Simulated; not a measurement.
# B2Pt3: one candidate of a structure search

The task: take a trial cell of B2Pt3 to zero force and stress.

Computed with an electronic-structure code (DFT PBE, scalar-relativistic, plane waves, PAW, unless a step's input says otherwise).

**1. The starting structure**

It takes space group Pm-3m (No. 221, cubic). Conventional cell: a = 4.133 Å, b = 4.133 Å, c = 4.133 Å, α = 90.00°, β = 90.00°, γ = 90.00°. B (site symmetry m-3m) is surrounded by 6 Pt at 2.07 Å. B (site symmetry m-3m) has 12 Pt at 2.92 Å as nearest neighbours. Pt (site symmetry 4/mmm) has 6 B at 2.07 to 2.92 Å and 8 Pt at 2.92 Å as nearest neighbours.

As a file:

```
CELL_PARAMETERS angstrom
4.13297 0.00000 0.00000
0.00000 4.13297 0.00000
0.00000 0.00000 4.13297
ATOMIC_POSITIONS crystal
B 0.00000 0.00000 0.00000
B 0.50000 0.50000 0.50000
Pt 0.50000 0.00000 0.00000
Pt 0.00000 0.50000 0.00000
Pt 0.00000 0.00000 0.50000
```

The cell is invented: random cell by space group and Wyckoff sites (Pm-3m, No. 221). The dimensions are guesses.

**2. A first look at the guess**

The input, input.yaml:

```yaml
crystal:
  lattice:
    - [4.13297067, 0.0, 0.0]
    - [0.0, 4.13297067, 0.0]
    - [0.0, 0.0, 4.13297067]
  atoms:
    - { symbol: B, position: [0.0, 0.0, 0.0] }
    - { symbol: B, position: [0.5, 0.5, 0.5] }
    - { symbol: Pt, position: [0.5, 0.0, 0.0] }
    - { symbol: Pt, position: [0.0, 0.5, 0.0] }
    - { symbol: Pt, position: [0.0, 0.0, 0.5] }
basis:
  ecutwfc: 420
kpoints:
  mp_grid: { grid: [4, 4, 4] }
hamiltonian:
  xc: pbe
scf:
  occupations: { method: gaussian, width: 0.1 }
  lower_state_search: "off"
output:
  forces: true
  stress: true
  eigenvalues: true
```

The run is started by

```
dft run input.yaml --threads 1 --pin off --max-ram 2560MiB --backend cpu --events-out ev --progress --plain --runs-dir out
```

What it wrote, shortened:

```text
[...]
SCF converged after 6 iterations
Free energy (F): -37876.872271 eV
[...]
E sigma→0 (E₀):  -37876.848791 eV
Entropy (-TS):   -0.046959 eV (-9.392 meV/atom)
Fermi energy:    16.591311 eV
[...]
--- Forces (eV/Å), atoms counted from 1 ---
  atom   1  B     -0.00000000     0.00000000     0.00000000
  atom   2  B      0.00000000    -0.00000000     0.00000000
  atom   3  Pt    -0.00000000    -0.00000000     0.00000000
  atom   4  Pt     0.00000000    -0.00000000    -0.00000000
  atom   5  Pt     0.00000000     0.00000000    -0.00000000
[...]
--- Stress (GPa, compression-positive) ---
        2.418728      -0.000000       0.000000
        0.000000       2.418728      -0.000000
        0.000000      -0.000000       2.418728
  P = ⅓ Tr σ = 2.4187 GPa (24.187 kbar)
--- Band table (eV; the first three rows and the last of 10) ---
[...]
```

Run time: 1.6 s. Hardware: 1 thread of Arm Neoverse V1, shared host; peak memory 0.3 GiB.

Read-out: pressure 2.4 GPa, largest force 0.00 eV/Å, gap on this mesh none (metal). A cheap, loose relaxation comes first.

**3. Coarse relaxation**

Changes to input.yaml since step 2:

```diff
@@ -24 +24,6 @@
   eigenvalues: true
+relax:
+  adjacent_minimum: "off"
+  f_tol: 0.04
+  max_steps: 70
+  cell: { stress_tol: 0.4 }
```

The run is started by

```
dft run input.yaml --threads 1 --pin off --max-ram 2560MiB --backend cpu --events-out ev --progress --plain --runs-dir out
```

What it wrote:

```text
Warning: RAYON_NUM_THREADS=1 ignored (pool sized by the plan → 1); use --threads N
Engine: dft, aarch64-unknown-linux-gnu
Pseudopotentials: kind: paw
Pseudopotential: B, paw, valence charge 3, recommended cutoff 420 eV (normal), B.paw
Pseudopotential: Pt, paw, valence charge 18, recommended cutoff 420 eV (normal), Pt.paw
Functional definition: PBE
  parameter kappa = 0.804
  parameter beta = 0.06672455060314922
  exchange = pbe_x(kappa = kappa, mu = beta*pi^2/3)
  correlation = pbe_c(beta = beta)
Crystal: 5 atoms, lattice volume = 70.597 Å³
Basis set: ecut = 420 eV, 1357 PW (Γ), exchange–correlation on 60×60×60 points (8 copies of the dense FFT grid, shifted against one another)
Bands: 36, of which v1, the nominal top of the filled ones, is band 30 counted from 1 (29 counted from 0)
Symmetry: 48 space group operations
Space group: Pm-3m (ITA 221), of the structure as read, at distance tolerance 4.1e-5 Å
k-points: 10 of 64
Non-local potential: B, projectors of the file, l = 0: 2, l = 1: 2, l = 2: 1
Non-local potential: Pt, projectors of the file, l = 0: 3, l = 1: 2, l = 2: 2, l = 3: 1
PAW form: soft (Blöchl's): semilocal exchange-correlation on the pseudo side does not see the compensation charge
PAW one-centre angular grid: B, 110 points (default); XC on 64 Gauss nodes
PAW one-centre angular grid: Pt, 590 points (default); XC on 64 Gauss nodes
Initial density: superposition of atomic densities (neutral atoms: chi_scale 0, normalization atom), corrected by the library's trained network
Initial wavefunctions: pseudopotential atomic-orbital guess
Functional: x = pbe(κ = 0.804, μ = 0.2195149727645171), c = pbe(β = 0.06672455060314922)
SCF iter   1: F=—  HF=-37876.870317 eV  |F-HF|=—  |Δ(HF+E_count)|=         —  Δρ=4.77e-3  dr2=8.48e-3  ethr=1.77e-3  ⟨swp⟩=5.4  Hψ=1305  notcnv=0
preconditioner: auto → Kerker (q_TF=auto, 2.655 Å⁻¹)  [metal: Δε(μ)=0.016 eV  Ē_g=6.865 eV  σ=0.100 eV  W_gap=0.09  n_scr=26 (ndim 8)  ℏωp=26.5 eV  f_vac=0.000  D(μ)=9.47/eV (n_scr^D=146)]
SCF iter   2: F=—  HF=-37876.872119 eV  |F-HF|=—  |Δ(HF+E_count)|=   1.80e-3  Δρ=2.29e-3  dr2=2.10e-3  ethr=1.41e-5  ⟨swp⟩=1.8  Hψ=512  notcnv=0  defer=1
SCF iter   3: F=—  HF=-37876.872281 eV  |F-HF|=—  |Δ(HF+E_count)|=   1.61e-4  Δρ=4.21e-4  dr2=1.17e-4  ethr=3.51e-6  ⟨swp⟩=1.9  Hψ=459  notcnv=0  defer=1
SCF iter   4: F=—  HF=-37876.872280 eV  |F-HF|=—  |Δ(HF+E_count)|=   3.37e-7  Δρ=1.15e-4  dr2=7.24e-6  ethr=1.95e-7  ⟨swp⟩=1.9  Hψ=417  notcnv=0  defer=1
SCF iter   5: F=—  HF=-37876.872270 eV  |F-HF|=—  |Δ(HF+E_count)|=   9.87e-6  Δρ=2.07e-5  dr2=1.42e-7  ethr=1.21e-8  ⟨swp⟩=2.1  Hψ=498  notcnv=0  defer=1
SCF iter   6: F=-37876.872271 eV  HF=-37876.872271 eV  |F-HF|=1.72e-9  |Δ(HF+E_count)|=   9.99e-8  Δρ=3.28e-6  dr2=5.10e-9  ethr=1.67e-10  ⟨swp⟩=6.2  Hψ=1272  notcnv=0
SCF 1 converged in 6 iterations: F = -37876.872271 eV  dr2 = 5.10e-9
relax step   1: F+E_penalty+E_count = -37876.87227057 eV  Δ(F+E_penalty+E_count) = +0.000e0 eV  max|allowed force component| = 2.177e-29 eV/Å  Δτ_max = 0.0000 Å  P = +2.419 GPa  Ω = 70.597 Å³  (6 SCF iters, dr2 threshold 1.00e-7 eV, accepted)
Crystal: 5 atoms, lattice volume = 71.871 Å³
Basis set: ecut = 420 eV, 1365 PW (Γ), exchange–correlation on 60×60×60 points (8 copies of the dense FFT grid, shifted against one another)
Initial density: handed on by an earlier stage of this run
Initial wavefunctions: those handed on with the density
iter 1 solved again at ethr=1.45e-5 eV; its pass at ethr=3.10e-3 eV (dr2=8.72e-3 eV) is discarded
SCF iter   1: F=—  HF=-37876.880072 eV  |F-HF|=—  |Δ(HF+E_count)|=         —  Δρ=2.86e-3  dr2=9.29e-3  ethr=1.45e-5  ⟨swp⟩=1.0  Hψ=1567  notcnv=0
preconditioner: auto → Kerker (q_TF=auto, 2.647 Å⁻¹)  [metal: Δε(μ)=0.008 eV  Ē_g=6.751 eV  σ=0.100 eV  W_gap=0.05  n_scr=26 (ndim 8)  ℏωp=26.3 eV  f_vac=0.000  D(μ)=9.01/eV (n_scr^D=122)]
SCF iter   2: F=—  HF=-37876.878166 eV  |F-HF|=—  |Δ(HF+E_count)|=   1.91e-3  Δρ=1.24e-3  dr2=1.70e-3  ethr=1.45e-5  ⟨swp⟩=2.0  Hψ=400  notcnv=0
SCF iter   3: F=—  HF=-37876.877741 eV  |F-HF|=—  |Δ(HF+E_count)|=   4.24e-4  Δρ=2.34e-4  dr2=3.04e-5  ethr=2.83e-6  ⟨swp⟩=2.0  Hψ=447  notcnv=0
SCF iter   4: F=—  HF=-37876.877726 eV  |F-HF|=—  |Δ(HF+E_count)|=   1.52e-5  Δρ=3.59e-5  dr2=1.02e-6  ethr=5.07e-8  ⟨swp⟩=2.2  Hψ=587  notcnv=0
iter 5 did not close the SCF: its close was put off for the readings that it lacked (scf_convergence_deferred on its scf_iter line)
SCF iter   5: F=-37876.877726 eV  HF=-37876.877726 eV  |F-HF|=2.03e-8  |Δ(HF+E_count)|=   5.95e-8  Δρ=9.01e-6  dr2=5.87e-8  ethr=1.70e-9  ⟨swp⟩=2.2  Hψ=518  notcnv=0
SCF iter   6: F=-37876.877726 eV  HF=-37876.877726 eV  |F-HF|=4.73e-10  |Δ(HF+E_count)|=   2.55e-9  Δρ=1.86e-6  dr2=2.81e-9  ethr=9.78e-11  ⟨swp⟩=2.0  Hψ=1069  notcnv=0
SCF 2 converged in 6 iterations: F = -37876.877726 eV  dr2 = 2.81e-9
relax step   2: F+E_penalty+E_count = -37876.87772616 eV  Δ(F+E_penalty+E_count) = -5.456e-3 eV  max|allowed force component| = 1.162e-29 eV/Å  Δτ_max = 0.0000 Å  P = -0.767 GPa  Ω = 71.871 Å³  energy of the carried Pulay correction = -8.864e-4 eV  (6 SCF iters, dr2 threshold 5.00e-7 eV, accepted)
Crystal: 5 atoms, lattice volume = 71.560 Å³
iter 1 solved again at ethr=8.36e-7 eV; its pass at ethr=3.10e-3 eV (dr2=5.01e-4 eV) is discarded
SCF iter   1: F=—  HF=-37876.878858 eV  |F-HF|=—  |Δ(HF+E_count)|=         —  Δρ=6.92e-4  dr2=5.40e-4  ethr=8.36e-7  ⟨swp⟩=2.4  Hψ=1493  notcnv=0
preconditioner: auto → Kerker (q_TF=auto, 2.649 Å⁻¹)  [metal: Δε(μ)=0.004 eV  Ē_g=6.771 eV  σ=0.100 eV  W_gap=0.02  n_scr=26 (ndim 8)  ℏωp=26.3 eV  f_vac=0.000  D(μ)=9.25/eV (n_scr^D=146)]
SCF iter   2: F=—  HF=-37876.878742 eV  |F-HF|=—  |Δ(HF+E_count)|=   1.15e-4  Δρ=2.93e-4  dr2=9.23e-5  ethr=8.36e-7  ⟨swp⟩=2.0  Hψ=407  notcnv=0
SCF iter   3: F=—  HF=-37876.878708 eV  |F-HF|=—  |Δ(HF+E_count)|=   3.44e-5  Δρ=5.82e-5  dr2=2.36e-6  ethr=1.54e-7  ⟨swp⟩=2.0  Hψ=429  notcnv=0
iter 4 did not close the SCF: its close was put off for the readings that it lacked (scf_convergence_deferred on its scf_iter line)
SCF iter   4: F=-37876.878708 eV  HF=-37876.878708 eV  |F-HF|=2.67e-8  |Δ(HF+E_count)|=   4.29e-7  Δρ=1.14e-5  dr2=8.11e-8  ethr=3.94e-9  ⟨swp⟩=2.2  Hψ=510  notcnv=0
iter 5 did not close the SCF: its close was put off for the readings that it lacked (scf_convergence_deferred on its scf_iter line)
SCF iter   5: F=-37876.878708 eV  HF=-37876.878708 eV  |F-HF|=6.00e-9  |Δ(HF+E_count)|=  4.58e-10  Δρ=2.92e-6  dr2=9.16e-9  ethr=1.35e-10  ⟨swp⟩=2.0  Hψ=519  notcnv=0
SCF iter   6: F=-37876.878708 eV  HF=-37876.878708 eV  |F-HF|=2.18e-11  |Δ(HF+E_count)|=  7.49e-10  Δρ=5.18e-7  dr2=1.04e-10  ethr=1.53e-11  ⟨swp⟩=1.4  Hψ=908  notcnv=0
SCF 3 converged in 6 iterations: F = -37876.878708 eV  dr2 = 1.04e-10
relax step   3: F+E_penalty+E_count = -37876.87870765 eV  Δ(F+E_penalty+E_count) = -9.815e-4 eV  max|allowed force component| = 9.756e-30 eV/Å  Δτ_max = 0.0000 Å  P = -0.020 GPa  Ω = 71.560 Å³  energy of the carried Pulay correction = -6.716e-4 eV  (6 SCF iters, dr2 threshold 5.00e-7 eV, accepted)
Initial wavefunctions: pseudopotential atomic-orbital guess (no wavefunctions were taken with the density)
iter 1 solved again at ethr=2.41e-7 eV; its pass at ethr=3.10e-3 eV (dr2=1.45e-4 eV) is discarded
SCF iter   1: F=—  HF=-37876.879344 eV  |F-HF|=—  |Δ(HF+E_count)|=         —  Δρ=4.47e-5  dr2=1.65e-7  ethr=2.41e-7  ⟨swp⟩=3.0  Hψ=2120  notcnv=0
preconditioner: auto → Kerker (q_TF=auto, 2.649 Å⁻¹)  [metal: Δε(μ)=0.004 eV  Ē_g=6.762 eV  σ=0.100 eV  W_gap=0.02  n_scr=26 (ndim 8)  ℏωp=26.3 eV  f_vac=0.000  D(μ)=9.23/eV (n_scr^D=146)]
SCF iter   2: F=—  HF=-37876.879341 eV  |F-HF|=—  |Δ(HF+E_count)|=   3.13e-6  Δρ=2.31e-5  dr2=3.97e-8  ethr=2.75e-10  ⟨swp⟩=2.7  Hψ=709  notcnv=0
iter 3 did not close the SCF: its close was put off for the readings that it lacked (scf_convergence_deferred on its scf_iter line)
SCF iter   3: F=-37876.879342 eV  HF=-37876.879342 eV  |F-HF|=2.29e-9  |Δ(HF+E_count)|=   5.92e-7  Δρ=1.81e-6  dr2=3.68e-10  ethr=6.62e-11  ⟨swp⟩=2.1  Hψ=646  notcnv=0
iter 4 did not close the SCF: its close was put off for the readings that it lacked (scf_convergence_deferred on its scf_iter line)
SCF iter   4: F=-37876.879342 eV  HF=-37876.879342 eV  |F-HF|=7.28e-12  |Δ(HF+E_count)|=   2.31e-9  Δρ=3.14e-7  dr2=2.29e-11  ethr=1.00e-12  ⟨swp⟩=2.4  Hψ=651  notcnv=0
iter 5 did not close the SCF: its close was put off for the readings that it lacked (scf_convergence_deferred on its scf_iter line)
SCF iter   5: F=-37876.879342 eV  HF=-37876.879342 eV  |F-HF|=2.91e-11  |Δ(HF+E_count)|=  7.28e-12  Δρ=4.84e-8  dr2=1.28e-12  ethr=1.00e-12  ⟨swp⟩=1.0  Hψ=360  notcnv=0
iter 6 did not close the SCF: its close was put off for the readings that it lacked (scf_convergence_deferred on its scf_iter line)
SCF iter   6: F=-37876.879342 eV  HF=-37876.879342 eV  |F-HF|=0.00e0  |Δ(HF+E_count)|=  1.46e-11  Δρ=1.20e-8  dr2=1.21e-13  ethr=1.00e-12  ⟨swp⟩=1.0  Hψ=360  notcnv=0
SCF iter   7: F=-37876.879342 eV  HF=-37876.879342 eV  |F-HF|=7.28e-12  |Δ(HF+E_count)|=    0.00e0  Δρ=4.00e-9  dr2=1.27e-14  ethr=1.00e-12  ⟨swp⟩=1.0  Hψ=760  notcnv=0
SCF 4 converged in 7 iterations: F = -37876.879342 eV  dr2 = 1.27e-14
relax step   4: F+E_penalty+E_count = -37876.87934174 eV  Δ(F+E_penalty+E_count) = -6.341e-4 eV  max|allowed force component| = 1.028e-29 eV/Å  Δτ_max = 0.0000 Å  P = -0.019 GPa  Ω = 71.560 Å³  stress off target by 1.88e-2 GPa  SCF on the basis re-selected at this cell (its energy is not comparable with the rows above)  (7 SCF iters)
basis re-selected at this cell: Δ(F+E_penalty+E_count) = -6.341e-4 eV, ΔP = +0.002 GPa vs the last step (what re-selecting the basis moved, of the pressure what is left beyond the Pulay correction that the steps carried, after the strain that the cell walked since its last selection, with what the two solves' SCF thresholds leave and, on support functions, any second-order correction that the steps lacked; it is no measure of the basis error at this ecutwfc). This SCF's stress stands 1.88e-2 GPa from its target on what of the cell is left free (relax.cell.stress_tol is 4.00e-1 GPa) and its largest allowed force component is 1.03e-29 eV/Å (relax.f_tol is 4.00e-2 eV/Å): within both
SCF converged after 7 iterations
Free energy (F): -37876.879342 eV
Harris-Foulkes:  -37876.879342 eV  (|F-HF|=7.28e-12)
Internal energy: -37876.833211 eV  (E = F + TS)
E sigma→0 (E₀):  -37876.856276 eV
Entropy (-TS):   -0.046131 eV (-9.226 meV/atom)
Fermi energy:    16.269639 eV
--- Per-component energies (eV) ---
  E_band       = -711.480397
  E_kinetic    = 1995.731720
  E_local      = -6305.045330  (includes V_loc(G=0)·N_el)
  E_nonlocal   = 628.527078
  E_hartree    = 2409.212989
  E_xc         = -844.345332
  E_vxc        = -977.753280  (∫ρ·V_xc dr)
  E_paw        = -28519.599975  (= ΣΔE_a)
  E_vpaw       = -871.367135  (= ΣTr[D̂ρ^β])
  E_aug_tail   = 0.000578  (compensation charges beyond the density's cutoff)
  E_ewald      = -7241.314939
  E_smearing   = -0.046131  (= −TS)
  E_closure    = 0.000000  (closes the sum)
  Σ components = -37876.879342   (vs F -37876.879342, Δ=0.00e0)
--- Forces (eV/Å), atoms counted from 1 ---
  atom   1  B     -0.00000000     0.00000000    -0.00000000
  atom   2  B     -0.00000000    -0.00000000    -0.00000000
  atom   3  Pt     0.00000000     0.00000000     0.00000000
  atom   4  Pt     0.00000000     0.00000000     0.00000000
  atom   5  Pt    -0.00000000    -0.00000000     0.00000000
  max |Σ_I F_I| component: 1.33e-29 eV/Å
--- Stress (GPa, compression-positive) ---
       -0.018783       0.000000       0.000000
        0.000000      -0.018783       0.000000
       -0.000000       0.000000      -0.018783
  P = ⅓ Tr σ = -0.0188 GPa (-0.188 kbar)
--- Band table (eV; the first three rows and the last of 10) ---
  k-point 0: bands = ["-82.2652", "-82.2504", "-82.2504", "-36.9328", "-36.9328", "-36.9328", "-36.3053", "-36.3053", "-36.3053", "-36.2943", "-36.2943", "-36.2943", "3.8690", "7.9542", "10.7270", "10.7270", "10.7270", "11.6501", "11.6501", "13.8332", "13.8332", "13.9123", "13.9123", "13.9123", "14.0602", "14.0602", "14.0602", "15.7082", "15.7082", "15.7082", "15.8028", "16.5237", "17.4648", "17.4648", "17.4648", "21.3053"]
  k-point 1: bands = ["-82.2634", "-82.2523", "-82.2504", "-36.9297", "-36.9297", "-36.9262", "-36.3126", "-36.3057", "-36.3057", "-36.2973", "-36.2973", "-36.2949", "4.3831", "8.3413", "10.8126", "10.8337", "10.9161", "10.9161", "11.6388", "12.1486", "12.6930", "12.6930", "13.7849", "13.8502", "13.8755", "14.1221", "14.1221", "15.3164", "15.7091", "16.4145", "16.7429", "16.7429", "18.0924", "18.0924", "19.1560", "21.2299"]
  k-point 2: bands = ["-82.2603", "-82.2554", "-82.2504", "-36.9265", "-36.9265", "-36.9194", "-36.3200", "-36.3064", "-36.3064", "-36.2998", "-36.2998", "-36.2955", "5.1589", "8.4082", "10.0062", "10.5123", "10.9530", "11.3816", "11.3816", "11.7565", "11.7565", "12.9772", "13.3919", "13.6797", "13.8318", "13.8873", "13.8873", "14.5148", "15.7100", "16.2698", "17.7834", "17.7834", "18.5823", "18.5823", "20.1447", "21.1553"]
  k-point 9: bands = ["-82.2554", "-82.2554", "-82.2554", "-37.0808", "-36.8373", "-36.8373", "-36.3789", "-36.3789", "-36.3789", "-36.2355", "-36.2355", "-36.2355", "7.9009", "7.9009", "7.9009", "9.0448", "9.0781", "12.6484", "12.6484", "12.6484", "12.7577", "12.7577", "12.7577", "14.2402", "14.2402", "14.2402", "14.6062", "14.6062", "15.5641", "15.5641", "15.5641", "15.6788", "18.2748", "18.2748", "18.2748", "23.8617"]
--- Relaxed structure (3 steps of the walk, 3 accepted, 1 SCFs on fresh bases) ---
  F+E_penalty+E_count = -37876.87934174 eV   max|allowed force component| = 1.028e-29 eV/Å   (the final SCF, on the basis selected at the relaxed cell)
  cell:  # Å, volume = 71.5599 Å³
    - [4.151674371571315, -2.8888949165808538e-34, 0.0]
    - [-3.2098832406453945e-35, 4.151674371571315, 0.0]
    - [-2.5679065925163143e-34, 0.0, 4.151674371571315]
  atoms:
    - { symbol: B, position: [1.941631998499098e-37, 2.791095997732857e-37, -1.8202799985540549e-37] }
    - { symbol: B, position: [0.5, 0.5, 0.5] }
    - { symbol: Pt, position: [0.5, 4.611375996325809e-37, 1.8202799985964363e-37] }
    - { symbol: Pt, position: [6.795711994676209e-37, 0.5, 1.2135199990124911e-37] }
    - { symbol: Pt, position: [6.795711994446605e-37, 4.004615997112656e-37, 0.5] }
```

Run time: 7.1 s. Hardware: 1 thread of Arm Neoverse V1, shared host; peak memory 0.32 GiB.

Step by step:

```csv
step,E - E(step 1) (eV/cell),largest force component (eV/Å),pressure (GPa),volume (Å³)
1,0.0000,0.0000,2.42,70.60
2,-0.0055,0.0000,-0.77,71.87
3,-0.0064,0.0000,-0.02,71.56
4,-0.0071,0.0000,-0.02,71.56
```

Step 1 is the start. Step 4 repeats the geometry before it on a plane-wave basis chosen anew for that cell, so its energy need not be comparable with the rows above.

|  | before | after | change |
| --- | --- | --- | --- |
| a (Å) | 4.133 | 4.152 | +0.5 % |
| b (Å) | 4.133 | 4.152 | +0.5 % |
| c (Å) | 4.133 | 4.152 | +0.5 % |
| volume (Å³/atom) | 14.12 | 14.31 | +1.4 % |
| shortest distance (Å) | 2.066 | 2.076 | +0.5 % |
| space group (0.01 Å) | Pm-3m | Pm-3m | same |

Forces and stress were held to the start's 48 operations: a distortion of lower symmetry was not tested.

(Continued in part 2 of 2.)
